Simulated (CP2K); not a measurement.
# BH3SO2 (SMILES OB(O)S) at IPEA1-xTB

What is the vertical ionisation energy of BH3SO2 at IPEA1-xTB? Input form: an ASE script.

Program for the calculation: CP2K 2026.2.

**1. The system as given**

The species is BH3SO2 (7 atoms), meant as a singlet with charge 0. As SMILES, `OB(O)S`. Geometry: relaxed at PBE0-D4/def2-TZVP. This is one conformer, not always the lowest.

Bond lengths: O1–B2 1.365 Å, B2–O3 1.357 Å, B2–S4 1.829 Å, O1–H5 0.957 Å, O3–H6 0.961 Å, S4–H7 1.342 Å. Angles: O1–B2–O3 119.2°, O1–B2–S4 125.5°, O3–B2–S4 115.3°, B2–O1–H5 115.3°, B2–O3–H6 112.0°, B2–S4–H7 96.9°.

**2. Energy and gradient at IPEA1-xTB**

cp2k_ase.py

```python
import numpy as np
from ase import Atoms
from ase.calculators.cp2k import CP2K

atoms = Atoms(['O', 'B', 'O', 'S', 'H', 'H', 'H'],
              positions=[(-0.283300, 1.152600, 0.105100),
                         (0.166200, -0.131200, 0.213700),
                         (0.876900, -0.492700, 1.311200),
                         (-0.103900, -1.457900, -1.015800),
                         (-0.778200, 1.346400, -0.691200),
                         (0.989800, 0.239500, 1.923800),
                         (-0.806400, -0.724800, -1.892600)])
atoms.set_cell([17.8, 18.8, 19.8])
atoms.center()
cp2k_input = """
&FORCE_EVAL
 METHOD QS
 &DFT
  CHARGE 0
  MULTIPLICITY 1
  &QS
   METHOD XTB
   EPS_DEFAULT 1.0E-10
   &XTB
    GFN_TYPE TBLITE
    &TBLITE
     METHOD IPEA1
    &END TBLITE
    CHECK_ATOMIC_CHARGES F
   &END XTB
  &END QS
  &POISSON
   PERIODIC NONE
   POISSON_SOLVER ANALYTIC
  &END POISSON
  &SCF
   SCF_GUESS ATOMIC
   EPS_SCF 1.0E-06
   MAX_SCF 150
   ADDED_MOS 8
   &DIAGONALIZATION
    ALGORITHM STANDARD
   &END DIAGONALIZATION
   &MIXING
    METHOD DIRECT_P_MIXING
    ALPHA 0.4
   &END MIXING
   &SMEAR ON
    METHOD FERMI_DIRAC
    ELECTRONIC_TEMPERATURE [K] 300
   &END SMEAR
  &END SCF
  &PRINT
   &MOMENTS
    PERIODIC F
    REFERENCE COM
    MAX_MOMENT 1
   &END MOMENTS
   &MO ON
    ENERGIES T
    OCCUPATION_NUMBERS T
    NDIGITS 6
    &EACH
     QS_SCF 0
    &END EACH
    ADD_LAST NUMERIC
   &END MO
   &HIRSHFELD OFF
   &END HIRSHFELD
  &END PRINT
 &END DFT
 &SUBSYS
 &END SUBSYS
&END FORCE_EVAL
"""
cp2k = CP2K(command="cp2k.psmp -s", label="qs", inp=cp2k_input, basis_set=None, basis_set_file=None, potential_file=None, pseudo_potential=None, xc=None, cutoff=None, max_scf=None, charge=None, uks=False,
            force_eval_method=None, print_level="LOW", poisson_solver=None, stress_tensor=False)
atoms.calc = cp2k
e = atoms.get_potential_energy()
f = atoms.get_forces()
print(f"energy = {e:.6f} eV")
print("forces (eV/angstrom):")
for s, v in zip(atoms.get_chemical_symbols(), f):
    print(f"{s:2s} {v[0]:10.5f} {v[1]:10.5f} {v[2]:10.5f}")
```

Started as:

```sh
$ OMP_NUM_THREADS=1 python cp2k_ase.py
```

Output:

```text
energy = -452.174293 eV
forces (eV/angstrom):
O     0.15970   -1.01399   -0.27095
B     0.46191   -0.01068    0.83787
O    -0.50735    0.28746   -0.76714
S    -0.51795    0.60810   -0.60908
H    -0.32228    0.60330   -0.25394
H     0.32640    0.05341    0.62578
H     0.39958   -0.52759    0.43746
```

qs.out (excerpt; [...] marks lines left out):

```text
CP2K| version string:                                       CP2K version 2026.2
[...]
 GLOBAL| Method name                                                        CP2K
[...]
 GLOBAL| Run type                                                   ENERGY_FORCE
[...]
 *** WARNING in qs_kind_types.F:2330 :: Information provided in the input ***
 *** file regarding BASIS for KIND <O> will be ignored!                   ***
 *** WARNING in qs_kind_types.F:2330 :: Information provided in the input ***
 *** file regarding BASIS for KIND <B> will be ignored!                   ***
 *** WARNING in qs_kind_types.F:2330 :: Information provided in the input ***
 *** file regarding BASIS for KIND <S> will be ignored!                   ***
 *** WARNING in qs_kind_types.F:2330 :: Information provided in the input ***
 *** file regarding BASIS for KIND <H> will be ignored!                   ***
[...]
                             - Atoms:                                          7
[...]
                             - Spherical basis functions:                     30
[...]
 Number of electrons:                                                         24
[...]
  *** SCF run converged in    14 steps ***
[...]
  Fermi energy:                                                -0.30822372451350
[...]
 TB_DIPOLE| Moment [Debye]         -0.90556405       1.74039986      -0.68835934
 TB_DIPOLE| Derivative [a.u.]       0.00000000       0.00000000       0.00000000
[...]
 ENERGY| Total FORCE_EVAL ( QS ) energy [hartree]            -16.617100217426561
[...]
```

Wall time 1.2 s (1 thread of Arm Neoverse N1, shared host); peak memory 0.14 GiB.

**3. The doublet cation, same level**

cp2k_ase.py

```python
import numpy as np
from ase import Atoms
from ase.calculators.cp2k import CP2K

atoms = Atoms(['O', 'B', 'O', 'S', 'H', 'H', 'H'],
              positions=[(-0.283300, 1.152600, 0.105100),
                         (0.166200, -0.131200, 0.213700),
                         (0.876900, -0.492700, 1.311200),
                         (-0.103900, -1.457900, -1.015800),
                         (-0.778200, 1.346400, -0.691200),
                         (0.989800, 0.239500, 1.923800),
                         (-0.806400, -0.724800, -1.892600)])
atoms.set_cell([17.8, 18.8, 19.8])
atoms.center()
inp = """
&FORCE_EVAL
  METHOD QS
  &DFT
    CHARGE 1
    MULTIPLICITY 2
    LSD T
    &QS
      METHOD XTB
      EPS_DEFAULT 1.0E-10
      &XTB
        GFN_TYPE TBLITE
        &TBLITE
          METHOD IPEA1
        &END TBLITE
        CHECK_ATOMIC_CHARGES F
      &END XTB
    &END QS
    &POISSON
      PERIODIC NONE
      POISSON_SOLVER ANALYTIC
    &END POISSON
    &SCF
      SCF_GUESS ATOMIC
      EPS_SCF 1.0E-06
      MAX_SCF 150
      ADDED_MOS 4
      &DIAGONALIZATION
        ALGORITHM STANDARD
      &END DIAGONALIZATION
      &MIXING
        METHOD DIRECT_P_MIXING
        ALPHA 0.4
      &END MIXING
    &END SCF
    &PRINT
      &MOMENTS
        PERIODIC F
        REFERENCE COM
        MAX_MOMENT 1
      &END MOMENTS
      &MO ON
        ENERGIES T
        OCCUPATION_NUMBERS T
        NDIGITS 6
        &EACH
          QS_SCF 0
        &END EACH
        ADD_LAST NUMERIC
      &END MO
      &HIRSHFELD OFF
      &END HIRSHFELD
    &END PRINT
  &END DFT
  &SUBSYS
  &END SUBSYS
&END FORCE_EVAL
"""
cp2k = CP2K(command="cp2k.psmp -s", label="run", inp=inp, basis_set=None, basis_set_file=None, potential_file=None, pseudo_potential=None, xc=None, cutoff=None, max_scf=None, charge=None, uks=False,
            force_eval_method=None, print_level="LOW", poisson_solver=None, stress_tensor=False)
atoms.calc = cp2k
print("E / eV:", round(atoms.get_potential_energy(), 6))
forces = atoms.get_forces()
print(np.array2string(forces, precision=5, suppress_small=True))
print("largest force / (eV/A): %.4f" % np.linalg.norm(forces, axis=1).max())
```

Started as:

```sh
$ OMP_NUM_THREADS=1 python cp2k_ase.py
```

Output:

```text
E / eV: -437.021635
[[ 0.40709 -2.27398 -0.5182 ]
 [ 0.8792   2.62369  3.06182]
 [-0.8481  -0.27329 -1.70067]
 [-0.64997 -0.5527  -1.49419]
 [-0.45282  0.81768 -0.3734 ]
 [ 0.33644  0.23121  0.74275]
 [ 0.32816 -0.57262  0.28189]]
largest force / (eV/A): 4.1269
```

run.out (excerpt; [...] marks lines left out):

```text
CP2K| version string:                                       CP2K version 2026.2
[...]
 GLOBAL| Method name                                                        CP2K
[...]
 GLOBAL| Run type                                                   ENERGY_FORCE
[...]
 *** WARNING in qs_kind_types.F:2330 :: Information provided in the input ***
 *** file regarding BASIS for KIND <O> will be ignored!                   ***
 *** WARNING in qs_kind_types.F:2330 :: Information provided in the input ***
 *** file regarding BASIS for KIND <B> will be ignored!                   ***
 *** WARNING in qs_kind_types.F:2330 :: Information provided in the input ***
 *** file regarding BASIS for KIND <S> will be ignored!                   ***
 *** WARNING in qs_kind_types.F:2330 :: Information provided in the input ***
 *** file regarding BASIS for KIND <H> will be ignored!                   ***
[...]
                             - Atoms:                                          7
[...]
                             - Spherical basis functions:                     30
[...]
 Number of electrons:                                                         12
[...]
  *** SCF run converged in    22 steps ***
[...]
  Fermi energy:                                                -0.69525432655151
[...]
 TB_DIPOLE| Moment [Debye]         -1.70560640       0.36609844      -2.91246062
 TB_DIPOLE| Derivative [a.u.]       0.00000000       0.00000000       0.00000000
[...]
 ENERGY| Total FORCE_EVAL ( QS ) energy [hartree]            -16.060250254671526
[...]
```

Wall time 1.2 s (1 thread of Arm Neoverse N1, shared host); peak memory 0.14 GiB.

**4. What came out**

Level: IPEA1-xTB.

| quantity | value |
| --- | --- |
| singlet BH3SO2: total energy | -16.61710 Eh |
| singlet BH3SO2: dipole moment (from atomic charges alone) | 2.08 D |
| singlet BH3SO2: HOMO energy | -11.81 eV |
| singlet BH3SO2: LUMO energy | -7.49 eV |
| singlet BH3SO2: HOMO–LUMO gap | 4.32 eV |
| doublet cation: total energy | -16.06025 Eh |
| doublet cation: HOMO energy (highest over α and β) | -19.22 eV |
| doublet cation: LUMO energy (lowest over α and β) | -18.63 eV |
| vertical ionisation energy (to the doublet cation) | 15.153 eV |

In words: Removing an electron at fixed nuclei costs 15.15 eV (1462 kJ/mol). xTB total energies overstate such differences by several eV unless an empirical shift is taken off; none is applied here. The dipole (singlet BH3SO2) comes from point charges on the atoms alone, without atomic dipoles, so it is partial.
